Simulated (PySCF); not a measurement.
# CH₈OSi₃: core binding energies at several levels of theory, part 2 of 4

PySCF 2.14.0. Atoms count from 0.

### 5 Core holes by ΔSCF: PBE0, X2C

What the job is given:

```
{"job": {"kind": "xps", "xc": "PBE0"}, "charge": 0, "multiplicity": 1}
Si     2.332503     0.113977     0.292153
Si     0.077699    -0.248862     0.818881
C     -1.158848     0.919871    -0.037406
Si    -1.743293    -0.679454    -0.874880
O     -0.572061    -1.577648    -0.032350
H      3.181968    -1.058241     0.663062
H      2.456732     0.361584    -1.178520
H      2.830115     1.323038     1.021714
H     -0.127765    -0.398072     2.292616
H     -0.720690     1.671516    -0.711102
H     -1.883219     1.413061     0.627939
H     -3.131550    -1.115303    -0.546232
H     -1.540310    -0.745219    -2.350969
```

With the program's defaults for keys left out, this is: delta-SCF UKS PBE0, pcX-2 on the ionised atom, pcseg-1 elsewhere, spin-free X2C.

The program printed:

```text
ground state, core basis on atom 0 (Si), 164 functions
  cycle   1  E = -987.80562318  |g| = 7.36e-01
  cycle   2  E = -987.54570366  |g| = 1.34e+00
  cycle   3  E = -987.91363331  |g| = 1.23e-01
  cycle   4  E = -987.91649888  |g| = 5.85e-02
  cycle   5  E = -987.91740047  |g| = 7.51e-03
  cycle   6  E = -987.91742005  |g| = 1.37e-03
  cycle   7  E = -987.91741808  |g| = 1.93e-04
  E(ground) = -987.91752374 Eh
hole in Si 1s of atom 0
  cycle   1  E = -919.06284044  |g| = 4.38e+00
  cycle   2  E = -919.52854947  |g| = 1.86e+00
  cycle   3  E = -920.02299393  |g| = 4.88e-01
  cycle   4  E = -920.12381349  |g| = 2.31e-01
  cycle   5  E = -920.14754523  |g| = 8.99e-02
  cycle   6  E = -920.15075234  |g| = 1.69e-02
  cycle   7  E = -920.15086829  |g| = 6.94e-03
  cycle   8  E = -920.15089311  |g| = 7.94e-04
  cycle   9  E = -920.15089492  |g| = 2.21e-04
  E(ion) = -920.15103152 Eh   <S^2> = 0.7520   hole on atom = 1.000   binding energy = 1844.020 eV
hole in Si 2p of atom 0
  cycle   1  E = -983.67212133  |g| = 1.22e+00
  cycle   2  E = -983.73622798  |g| = 8.94e-01
  cycle   3  E = -983.99304580  |g| = 1.59e-01
  cycle   4  E = -984.00351981  |g| = 9.83e-02
  cycle   5  E = -984.00731048  |g| = 3.04e-02
  cycle   6  E = -984.00770339  |g| = 9.09e-03
  cycle   7  E = -984.00774507  |g| = 1.21e-03
  cycle   8  E = -984.00774611  |g| = 5.47e-04
  cycle   9  E = -984.00774776  |g| = 1.79e-04
  E(ion) = -984.00788160 Eh   <S^2> = 0.7532   hole on atom = 1.002   binding energy = 106.387 eV
  2p3/2 = 106.184 eV   2p1/2 = 106.800 eV
ground state, core basis on atom 1 (Si), 164 functions
  cycle   1  E = -987.92671211  |g| = 2.09e-01
  cycle   2  E = -987.92680325  |g| = 3.11e-02
  cycle   3  E = -987.92684471  |g| = 2.26e-02
  cycle   4  E = -987.92694717  |g| = 3.54e-03
  cycle   5  E = -987.92694808  |g| = 1.14e-03
  cycle   6  E = -987.92694926  |g| = 1.26e-04
  E(ground) = -987.92690096 Eh
hole in Si 1s of atom 1
  cycle   1  E = -919.04448290  |g| = 4.39e+00
  cycle   2  E = -919.31503225  |g| = 1.99e+00
  cycle   3  E = -919.86295779  |g| = 7.03e-01
  cycle   4  E = -920.09403771  |g| = 3.03e-01
  cycle   5  E = -920.12559198  |g| = 1.36e-01
  cycle   6  E = -920.13376609  |g| = 1.63e-02
  cycle   7  E = -920.13384996  |g| = 9.68e-03
  cycle   8  E = -920.13390206  |g| = 6.74e-04
  cycle   9  E = -920.13390394  |g| = 2.09e-04
  E(ion) = -920.13388468 Eh   <S^2> = 0.7519   hole on atom = 1.000   binding energy = 1844.742 eV
hole in Si 2p of atom 1
  cycle   1  E = -983.65785835  |g| = 1.23e+00
  cycle   2  E = -983.59241309  |g| = 1.04e+00
  cycle   3  E = -983.96460419  |g| = 2.44e-01
  cycle   4  E = -983.99192500  |g| = 1.12e-01
  cycle   5  E = -983.99581830  |g| = 4.60e-02
  cycle   6  E = -983.99680176  |g| = 8.40e-03
  cycle   7  E = -983.99684146  |g| = 1.23e-03
  cycle   8  E = -983.99684221  |g| = 3.56e-04
  E(ion) = -983.99682756 Eh   <S^2> = 0.7527   hole on atom = 1.002   binding energy = 106.943 eV
  2p3/2 = 106.704 eV   2p1/2 = 107.321 eV
ground state, core basis on atom 2 (C), 153 functions
  cycle   1  E = -987.85582959  |g| = 5.89e-02
  cycle   2  E = -987.85581557  |g| = 1.88e-02
  cycle   3  E = -987.85579227  |g| = 2.20e-02
  cycle   4  E = -987.85590026  |g| = 3.45e-03
  cycle   5  E = -987.85590311  |g| = 5.13e-04
  cycle   6  E = -987.85590313  |g| = 1.09e-04
  E(ground) = -987.85610247 Eh
hole in C 1s of atom 2
  cycle   1  E = -976.63939871  |g| = 1.52e+00
  cycle   2  E = -976.13688266  |g| = 1.71e+00
  cycle   3  E = -977.18239839  |g| = 3.05e-01
  cycle   4  E = -977.20225494  |g| = 2.23e-01
  cycle   5  E = -977.22106460  |g| = 3.23e-02
  cycle   6  E = -977.22152426  |g| = 4.02e-03
  cycle   7  E = -977.22153783  |g| = 1.64e-03
  cycle   8  E = -977.22154062  |g| = 5.97e-04
  cycle   9  E = -977.22154117  |g| = 1.84e-04
  E(ion) = -977.22175077 Eh   <S^2> = 0.7641   hole on atom = 1.000   binding energy = 289.375 eV
ground state, core basis on atom 3 (Si), 164 functions
  cycle   1  E = -987.92771385  |g| = 2.10e-01
  cycle   2  E = -987.92781158  |g| = 3.45e-02
  cycle   3  E = -987.92783660  |g| = 2.64e-02
  cycle   4  E = -987.92797415  |g| = 5.77e-03
  cycle   5  E = -987.92798446  |g| = 9.62e-04
  cycle   6  E = -987.92798394  |g| = 2.76e-04
  E(ground) = -987.92808930 Eh
hole in Si 1s of atom 3
  cycle   1  E = -919.04678727  |g| = 4.38e+00
  cycle   2  E = -919.42269553  |g| = 1.92e+00
  cycle   3  E = -919.92224089  |g| = 6.42e-01
  cycle   4  E = -920.08064807  |g| = 3.22e-01
  cycle   5  E = -920.11682242  |g| = 1.15e-01
  cycle   6  E = -920.12275736  |g| = 1.75e-02
  cycle   7  E = -920.12288901  |g| = 8.05e-03
  cycle   8  E = -920.12292368  |g| = 6.94e-04
  cycle   9  E = -920.12292543  |g| = 1.67e-04
  E(ion) = -920.12302353 Eh   <S^2> = 0.7519   hole on atom = 1.000   binding energy = 1845.070 eV
hole in Si 2p of atom 3
  cycle   1  E = -983.65988982  |g| = 1.23e+00
  cycle   2  E = -983.67834282  |g| = 9.59e-01
  cycle   3  E = -983.96065352  |g| = 2.38e-01
  cycle   4  E = -983.98253735  |g| = 1.13e-01
  cycle   5  E = -983.98690007  |g| = 3.62e-02
  cycle   6  E = -983.98750564  |g| = 9.14e-03
  cycle   7  E = -983.98755261  |g| = 1.23e-03
  cycle   8  E = -983.98755354  |g| = 3.90e-04
  E(ion) = -983.98764153 Eh   <S^2> = 0.7528   hole on atom = 1.002   binding energy = 107.225 eV
  2p3/2 = 106.984 eV   2p1/2 = 107.602 eV
ground state, core basis on atom 4 (O), 153 functions
  cycle   1  E = -987.88759249  |g| = 9.44e-02
  cycle   2  E = -987.88723824  |g| = 5.82e-02
  cycle   3  E = -987.88737634  |g| = 5.31e-02
  cycle   4  E = -987.88786821  |g| = 4.01e-03
  cycle   5  E = -987.88787164  |g| = 5.11e-04
  cycle   6  E = -987.88787164  |g| = 1.58e-04
  E(ground) = -987.88797561 Eh
hole in O 1s of atom 4
  cycle   1  E = -967.32845707  |g| = 2.24e+00
  cycle   2  E = -967.02330017  |g| = 2.11e+00
  cycle   3  E = -968.14303067  |g| = 3.06e-01
  cycle   4  E = -968.16825763  |g| = 1.02e-01
  cycle   5  E = -968.17338581  |g| = 3.09e-02
  cycle   6  E = -968.17387166  |g| = 4.18e-03
  cycle   7  E = -968.17388358  |g| = 1.36e-03
  cycle   8  E = -968.17388413  |g| = 3.96e-04
  E(ion) = -968.17389759 Eh   <S^2> = 0.7587   hole on atom = 1.000   binding energy = 536.447 eV
```

Run time: 72 s. Hardware: 1 thread of Arm Neoverse V1, shared host; peak memory 0.66 GiB.

The holes in one table. −ε is the ground-state orbital energy:

```csv
hole,stands for,environment,ΔSCF (eV; 2p as the shell's mean),−ε (eV),⟨S²⟩
Si1s on Si0,Si0,"silicon bonded to Si, 3 H",1844.02,1806.6,0.752
Si2p on Si0,Si0,"silicon bonded to Si, 3 H",106.39,99.5,0.753
Si1s on Si1,Si1,,1844.74,1807.4,0.752
Si2p on Si1,Si1,,106.91,100.1,0.753
C1s on C2,C2,sp3 CH2 bonded to 2 Si,289.38,278.2,0.764
Si1s on Si3,Si3,,1845.07,1807.3,0.752
Si2p on Si3,Si3,,107.19,100.1,0.753
O1s on O4,O4,"oxygen bonded to 2 Si, in a 4-membered ring",536.45,522.6,0.759
```

With the spin-orbit splitting: Si0 2p3/2 106.18, 2p1/2 106.80 eV; Si1 2p3/2 106.70, 2p1/2 107.32 eV; Si3 2p3/2 106.98, 2p1/2 107.60 eV. The table gives each 2p level as the mean over the whole 2p shell (two parts 2p3/2, one part 2p1/2), which differs a little from the single hole in the log.

### 6 X-ray photoelectron lines: PBE, X2C

Same as in step 5 but for these lines:

```diff
@@ -1,2 +1,2 @@
-{"job": {"kind": "xps", "xc": "PBE0"}, "charge": 0, "multiplicity": 1}
+{"job": {"kind": "xps", "xc": "PBE"}, "charge": 0, "multiplicity": 1}
 Si     2.332503     0.113977     0.292153
```

Level: delta-SCF UKS PBE, pcX-2 on the ionised atom, pcseg-1 elsewhere, spin-free X2C.

The program printed:

```text
ground state, core basis on atom 0 (Si), 164 functions
  cycle   1  E = -987.66854749  |g| = 8.72e-01
  cycle   2  E = -986.72286786  |g| = 2.20e+00
  cycle   3  E = -987.80762082  |g| = 2.89e-01
  cycle   4  E = -987.82324750  |g| = 1.60e-01
  cycle   5  E = -987.82972068  |g| = 2.97e-02
  cycle   6  E = -987.83003389  |g| = 8.00e-03
  cycle   7  E = -987.83005007  |g| = 1.17e-03
  cycle   8  E = -987.83005119  |g| = 3.88e-04
  E(ground) = -987.83016524 Eh
hole in Si 1s of atom 0
  cycle   1  E = -919.00806583  |g| = 4.42e+00
  cycle   2  E = -916.24777996  |g| = 2.99e+00
  cycle   3  E = -901.53800623  |g| = 3.37e+00
  cycle   4  E = -919.98255379  |g| = 4.17e-01
  cycle   5  E = -920.00928456  |g| = 3.91e-01
  cycle   6  E = -920.10324878  |g| = 6.77e-02
  cycle   7  E = -920.10419628  |g| = 5.40e-02
  cycle   8  E = -920.10535377  |g| = 1.11e-02
  cycle   9  E = -920.10542671  |g| = 2.45e-03
  cycle  10  E = -920.10542934  |g| = 6.49e-04
  cycle  11  E = -920.10542977  |g| = 3.03e-04
  E(ion) = -920.10559138 Eh   <S^2> = 0.7515   hole on atom = 1.000   binding energy = 1842.880 eV
hole in Si 2p of atom 0
  cycle   1  E = -983.59344855  |g| = 1.23e+00
  cycle   2  E = -982.55221694  |g| = 1.64e+00
  cycle   3  E = -983.76845573  |g| = 5.13e-01
  cycle   4  E = -983.88939474  |g| = 3.23e-01
  cycle   5  E = -983.91968696  |g| = 1.56e-01
  cycle   6  E = -983.93069960  |g| = 5.54e-02
  cycle   7  E = -983.93233805  |g| = 8.84e-03
  cycle   8  E = -983.93238966  |g| = 2.70e-03
  cycle   9  E = -983.93239477  |g| = 7.01e-04
  cycle  10  E = -983.93239393  |g| = 1.62e-04
  E(ion) = -983.93254992 Eh   <S^2> = 0.7520   hole on atom = 1.002   binding energy = 106.060 eV
  2p3/2 = 105.855 eV   2p1/2 = 106.477 eV
ground state, core basis on atom 1 (Si), 164 functions
  cycle   1  E = -987.83864826  |g| = 2.69e-01
  cycle   2  E = -987.83859891  |g| = 5.12e-02
  cycle   3  E = -987.83846173  |g| = 4.82e-02
  cycle   4  E = -987.83899664  |g| = 1.02e-02
  cycle   5  E = -987.83901988  |g| = 4.16e-03
  cycle   6  E = -987.83902612  |g| = 5.33e-04
  cycle   7  E = -987.83902362  |g| = 2.07e-04
  E(ground) = -987.83894268 Eh
hole in Si 1s of atom 1
  cycle   1  E = -918.99029745  |g| = 4.42e+00
  cycle   2  E = -918.26542127  |g| = 2.62e+00
  cycle   3  E = -919.12075267  |g| = 1.16e+00
  cycle   4  E = -919.96195330  |g| = 5.02e-01
  cycle   5  E = -920.02954808  |g| = 3.66e-01
  cycle   6  E = -920.08758559  |g| = 6.34e-02
  cycle   7  E = -920.08840735  |g| = 3.70e-02
  cycle   8  E = -920.08923795  |g| = 6.76e-03
  cycle   9  E = -920.08926152  |g| = 1.61e-03
  cycle  10  E = -920.08926343  |g| = 4.25e-04
  E(ion) = -920.08922050 Eh   <S^2> = 0.7515   hole on atom = 1.000   binding energy = 1843.564 eV
hole in Si 2p of atom 1
  cycle   1  E = -983.57916613  |g| = 1.24e+00
  cycle   2  E = -982.95305018  |g| = 1.51e+00
  cycle   3  E = -983.82458161  |g| = 3.85e-01
  cycle   4  E = -983.90478152  |g| = 1.99e-01
  cycle   5  E = -983.91329028  |g| = 1.31e-01
  cycle   6  E = -983.92127631  |g| = 2.38e-02
  cycle   7  E = -983.92158974  |g| = 4.67e-03
  cycle   8  E = -983.92160244  |g| = 8.66e-04
  cycle   9  E = -983.92160255  |g| = 2.21e-04
  E(ion) = -983.92156307 Eh   <S^2> = 0.7518   hole on atom = 1.002   binding energy = 106.597 eV
  2p3/2 = 106.347 eV   2p1/2 = 106.972 eV
ground state, core basis on atom 2 (C), 153 functions
  cycle   1  E = -987.76747051  |g| = 7.42e-02
  cycle   2  E = -987.76727460  |g| = 3.58e-02
  cycle   3  E = -987.76709961  |g| = 4.68e-02
  cycle   4  E = -987.76758647  |g| = 1.06e-02
  cycle   5  E = -987.76761765  |g| = 1.74e-03
  cycle   6  E = -987.76761802  |g| = 4.64e-04
  E(ground) = -987.76785456 Eh
hole in C 1s of atom 2
  cycle   1  E = -976.56239625  |g| = 1.53e+00
  cycle   2  E = -975.35414644  |g| = 2.15e+00
  cycle   3  E = -977.05792833  |g| = 4.48e-01
  cycle   4  E = -977.04745008  |g| = 4.98e-01
  cycle   5  E = -977.14283513  |g| = 8.31e-02
  cycle   6  E = -977.14610216  |g| = 1.57e-02
  cycle   7  E = -977.14627429  |g| = 3.85e-03
  cycle   8  E = -977.14628171  |g| = 8.19e-04
  cycle   9  E = -977.14628285  |g| = 2.82e-04
  E(ion) = -977.14653082 Eh   <S^2> = 0.7615   hole on atom = 1.000   binding energy = 289.021 eV
ground state, core basis on atom 3 (Si), 164 functions
  cycle   1  E = -987.83989851  |g| = 2.69e-01
  cycle   2  E = -987.83988688  |g| = 5.38e-02
  cycle   3  E = -987.83977813  |g| = 4.87e-02
  cycle   4  E = -987.84023034  |g| = 1.31e-02
  cycle   5  E = -987.84027857  |g| = 2.88e-03
  cycle   6  E = -987.84028169  |g| = 9.29e-04
  cycle   7  E = -987.84028036  |g| = 1.58e-04
  E(ground) = -987.84040554 Eh
hole in Si 1s of atom 3
  cycle   1  E = -918.99266455  |g| = 4.42e+00
  cycle   2  E = -917.39294483  |g| = 2.71e+00
  cycle   3  E = -914.04344596  |g| = 2.55e+00
  cycle   4  E = -919.90996907  |g| = 5.83e-01
  cycle   5  E = -919.89511795  |g| = 6.58e-01
  cycle   6  E = -920.05664880  |g| = 2.03e-01
  cycle   7  E = -920.07709543  |g| = 5.25e-02
  cycle   8  E = -920.07845143  |g| = 2.00e-02
  cycle   9  E = -920.07868729  |g| = 5.10e-03
  cycle  10  E = -920.07870413  |g| = 9.77e-04
  cycle  11  E = -920.07870616  |g| = 2.46e-04
  E(ion) = -920.07882313 Eh   <S^2> = 0.7514   hole on atom = 1.000   binding energy = 1843.887 eV
hole in Si 2p of atom 3
  cycle   1  E = -983.58116709  |g| = 1.23e+00
  cycle   2  E = -981.97575800  |g| = 1.72e+00
  cycle   3  E = -983.65843302  |g| = 5.76e-01
  cycle   4  E = -983.90347115  |g| = 1.23e-01
  cycle   5  E = -983.89864543  |g| = 1.84e-01
  cycle   6  E = -983.91128067  |g| = 4.80e-02
  cycle   7  E = -983.91251464  |g| = 9.51e-03
  cycle   8  E = -983.91255832  |g| = 4.07e-03
  cycle   9  E = -983.91256978  |g| = 1.15e-03
  cycle  10  E = -983.91256954  |g| = 1.81e-04
  E(ion) = -983.91267381 Eh   <S^2> = 0.7518   hole on atom = 1.002   binding energy = 106.879 eV
  2p3/2 = 106.626 eV   2p1/2 = 107.251 eV
ground state, core basis on atom 4 (O), 153 functions
  cycle   1  E = -987.79832534  |g| = 1.18e-01
  cycle   2  E = -987.79681172  |g| = 9.99e-02
  cycle   3  E = -987.79689987  |g| = 1.01e-01
  cycle   4  E = -987.79872144  |g| = 1.05e-02
  cycle   5  E = -987.79875343  |g| = 1.36e-03
  cycle   6  E = -987.79875414  |g| = 6.06e-04
  cycle   7  E = -987.79875646  |g| = 8.89e-05
  E(ground) = -987.79887388 Eh
hole in O 1s of atom 4
  cycle   1  E = -967.24653629  |g| = 2.26e+00
  cycle   2  E = -966.30381287  |g| = 2.53e+00
  cycle   3  E = -968.00186134  |g| = 4.74e-01
  cycle   4  E = -968.05464704  |g| = 2.55e-01
  cycle   5  E = -968.08967163  |g| = 8.70e-02
  cycle   6  E = -968.09346606  |g| = 1.83e-02
  cycle   7  E = -968.09370073  |g| = 4.27e-03
  cycle   8  E = -968.09370894  |g| = 7.91e-04
  cycle   9  E = -968.09371021  |g| = 1.84e-04
  E(ion) = -968.09372350 Eh   <S^2> = 0.7570   hole on atom = 1.000   binding energy = 536.204 eV
```

Wall time 36 s (1 thread of Arm Neoverse V1, shared host); peak memory 0.58 GiB.

Binding energies by hole, beside the orbital energy of the ground state; the difference holds orbital relaxation and, for a density functional, its self-interaction error:

```csv
hole,stands for,environment,ΔSCF (eV; 2p as the shell's mean),−ε (eV),⟨S²⟩
Si1s on Si0,Si0,"silicon bonded to Si, 3 H",1842.88,1783.4,0.752
Si2p on Si0,Si0,"silicon bonded to Si, 3 H",106.06,94.0,0.752
Si1s on Si1,Si1,,1843.56,1784.2,0.751
Si2p on Si1,Si1,,106.56,94.6,0.752
C1s on C2,C2,sp3 CH2 bonded to 2 Si,289.02,269.0,0.762
Si1s on Si3,Si3,,1843.89,1784.1,0.751
Si2p on Si3,Si3,,106.83,94.6,0.752
O1s on O4,O4,"oxygen bonded to 2 Si, in a 4-membered ring",536.20,510.2,0.757
```

With the spin-orbit splitting: Si0 2p3/2 105.85, 2p1/2 106.48 eV; Si1 2p3/2 106.35, 2p1/2 106.97 eV; Si3 2p3/2 106.63, 2p1/2 107.25 eV. The table gives each 2p level as the mean over the whole 2p shell (two parts 2p3/2, one part 2p1/2), which differs a little from the single hole in the log.

(Part 2 of 4 ends here.)
